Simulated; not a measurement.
# Si3P2: a trial structure relaxed, part 3 of 3

Aim: relax a trial structure of Si3P2 and see where it ends.

DFT PBE, scalar-relativistic, plane waves, PAW. Earlier steps stand in the parts before.

### 5 Variant: basis.precision f64, eigensolver.kind davidson

Contents of input.yaml:

```yaml
crystal:
  lattice:
    - [3.8137432744, 0.0, 0.0]
    - [-1.9068716372, 3.3027985591, 0.0]
    - [0.0, 0.0, 7.5671144861]
  atoms:
    - { symbol: Si, position: [0.0, 0.0, 0.3340194282] }
    - { symbol: Si, position: [0.0, 0.0, 0.6659805718] }
    - { symbol: Si, position: [0.0, 0.0, 0.0] }
    - { symbol: P, position: [0.6666666667, 0.3333333333, 0.5] }
    - { symbol: P, position: [0.6666666667, 0.3333333333, 0.0] }
basis:
  ecutwfc: 420
  precision: f64
kpoints:
  mp_grid: { grid: [12, 12, 6] }
hamiltonian:
  xc: pbe
scf:
  occupations: { method: gaussian, width: 0.1 }
  eigensolver: { kind: davidson }
output:
  forces: true
  eigenvalues: true
  stress: true
```

Launch:

```sh
$ dft run input.yaml --threads 1 --pin off --max-ram 2560MiB --backend cpu --events-out ev --progress --plain --runs-dir out
```

Log, shortened:

```text
Warning: RAYON_NUM_THREADS=1 ignored (pool sized by the plan → 1); use --threads N
[...]
Pseudopotentials: kind: paw
Pseudopotential: Si, paw, valence charge 4, recommended cutoff 420 eV (normal), Si.paw
Pseudopotential: P, paw, valence charge 5, recommended cutoff 420 eV (normal), P.paw
Functional definition: PBE
[...]
Crystal: 5 atoms, lattice volume = 95.316 Å³
[...]
  atom   5  P      0.00000000     0.00000000     0.00000000
[...]
--- Stress (GPa, compression-positive) ---
       -0.026777       0.000000       0.000000
        0.000000      -0.026777       0.000000
        0.000000       0.000000      -0.006463
  P = ⅓ Tr σ = -0.0200 GPa (-0.200 kbar)
--- Band table (eV; the first three rows and the last of 76) ---
  k-point 0: bands = ["-6.8555", "-5.8679", "-1.5648", "3.0266", "3.5815", "3.6011", "3.6011", "4.7843", "4.7843", "5.7934", "7.1122", "8.4034", "8.4034", "8.5606", "9.5637", "9.5637"]
[...]
```

Run time: 4.9 s. Hardware: 1 thread of AMD EPYC 9R45 (Zen 5), shared host; peak memory 0.39 GiB.

```csv
run,ending,energy change,pressure (GPa),gap (eV),force (eV/Å),cycles,time
step 4,converged,0,0.0,0.00,0.00,-,32 s
variant,converged,0.0 meV/atom,0.0,0.00,0.00,6,4.9 s
```

The changed arithmetic precision and solver doesn't alter the result here (within 0.5 meV/atom).

### 6 Summary of results

This closing draws on all 3 parts. Changes of volume or cell count from the first structure of part 1.

```
                              quantity                                                                       value
symmetry at the end (tolerance 0.05 Å)                                                 space group P-6m2 (No. 187)
                     conventional cell  a = 3.814 Å, b = 3.814 Å, c = 7.567 Å, α = 90.00°, β = 90.00°, γ = 120.00°
                                volume                                                               19.06 Å³/atom
     energy over the elements, black P                                                               +0.53 eV/atom
                       gap on the mesh                                                                none (metal)
```

The space group P-6m2 (No. 187) is kept, and the volume per atom grows by 12.2 % from the first guess. The formation energy is positive, so the separate elements lie lower. No finished test with a distortion of lower symmetry is shown, so the end may be a saddle point. Where forces pass 15 eV/Å atoms stand far too close, the PAW spheres overlap strongly and those numbers are rough.
